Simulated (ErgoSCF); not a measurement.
**SiH3Br (SMILES [SiH3]Br) at B3LYP/6-31G(d) (spherical functions)**

Aim: the energy change on altering one bond length of SiH3Br at B3LYP/6-31G* (spherical functions), from 2 runs. 

The results are computed with ErgoSCF 3.8.

4 further runs of the same task are left out: 2 that didn't finish, 2 set aside as unsound or not needed.

## Step 1: Starting point

SiH3Br has 5 atoms, charge 0, and is taken as a singlet. As SMILES, `[SiH3]Br`. Geometry: relaxed at PBE0-D4/def2-TZVP.

Bond lengths: Si1–Br2 2.219 Å, Si1–H3 1.481 Å, Si1–H4 1.481 Å, Si1–H5 1.481 Å. Angles: Br2–Si1–H3 108.4°, Br2–Si1–H4 108.4°, Br2–Si1–H5 108.4°, H3–Si1–H4 110.5°, H3–Si1–H5 110.5°, H4–Si1–H5 110.5°.

## Step 2: A single-point energy at B3LYP/6-31G(d) (spherical functions)

ergo.in reads:

```
# single point, BrH3Si
set_nthreads(1)
XC.angint = 41
scf.use_diagonalization = 1
tmpdir = "."
scf.max_number_of_iterations = 120
XC.radint = 1e-11
scf.output_mulliken_pop = 1
basis = "6-31G*"
XC.sparse_mode = 0
scf.convergence_threshold = 1e-06
molecule_inline Angstrom
Si -0.147420 0.056100 -0.043220
Br 1.853020 -0.705130 0.543250
H  -1.064550 -0.105170 1.107850
H  -0.625550 -0.731350 -1.202270
H  -0.015510 1.485560 -0.405610
EOF
run "B3LYP-G"
```

The basis set 6-31G* is read from a file made from the Basis Set Exchange's data (not shown).

Started as:

```
$ ergo ergo.in
```

Output:

```text
[...]
INDF Weighted mixed functional:
[...]
INSC Energy   1 =      -1853.69638540843
[...]
INDE E_LUMO =         -0.01968720889
[...]
INSC Energy  15 =      -2865.20460665302  ( diff     -0.000000000023647 )
[...]
RESC CONVERGED after  15 iterations.
RESC FINAL ENERGY:      -2865.20460665302
[...]
INSC SCF: dipole_moment_x [atomic units] =      -0.58459491
INSC SCF: dipole_moment_y [atomic units] =       0.22245868
INSC SCF: dipole_moment_z [atomic units] =      -0.17139055
[...]
```

Wall time 32 s (1 thread of Arm Neoverse N1, shared host).

## Step 3: The distorted shape at the same level

job.ego reads:

```
# BrH3Si, B3LYP-G
set_nthreads(1)
scf.output_mulliken_pop = 1
tmpdir = "."
scf.max_number_of_iterations = 120
scf.convergence_threshold = 1e-06
basis = "6-31G*"
scf.use_diagonalization = 1
XC.sparse_mode = 0
XC.radint = 1e-11
XC.angint = 41
molecule_inline Angstrom
Si      -0.003994       0.292314       0.304465
Br       1.996446      -0.468916       0.890935
H       -0.921124       0.131044       1.455535
H       -0.625550      -0.731350      -1.202270
H        0.127916       1.721774      -0.057925
EOF
run "B3LYP-G"
```

The basis set 6-31G* is read from a file made from the Basis Set Exchange's data (not shown).

Started as:

```
$ ergo < job.ego
```

Output:

```text
[...]
INDF Weighted mixed functional:
[...]
INSC Energy   1 =      -1853.33890149940
[...]
INDE E_LUMO =         -0.02892020551
[...]
INSC Energy  15 =      -2865.16786486996  ( diff     -0.000000000034561 )
[...]
RESC CONVERGED after  15 iterations.
RESC FINAL ENERGY:      -2865.16786486996
[...]
INSC SCF: dipole_moment_x [atomic units] =      -0.44183710
INSC SCF: dipole_moment_y [atomic units] =       0.34544813
INSC SCF: dipole_moment_z [atomic units] =       0.05682855
[...]
```

Wall time 32 s (1 thread of Arm Neoverse N1, shared host); peak memory 0.31 GiB.

## Step 4: What came out

Level: B3LYP/6-31G* (spherical functions).

| quantity | value |
| --- | --- |
| first shape: total energy | -2865.20461 Eh |
| first shape: dipole moment | 1.65 D |
| distorted shape: total energy | -2865.16786 Eh |
| distorted shape: dipole moment | 1.43 D |
| energy change with the Si1–H4 bond stretched from 1.481 to 1.925 Å | 1.000 eV |

**Reading.** With the Si1–H4 bond stretched from 1.481 to 1.925 Å the energy rises by 1.00 eV (96.5 kJ/mol). The first shape isn't relaxed at this level, so the change isn't measured from a minimum.
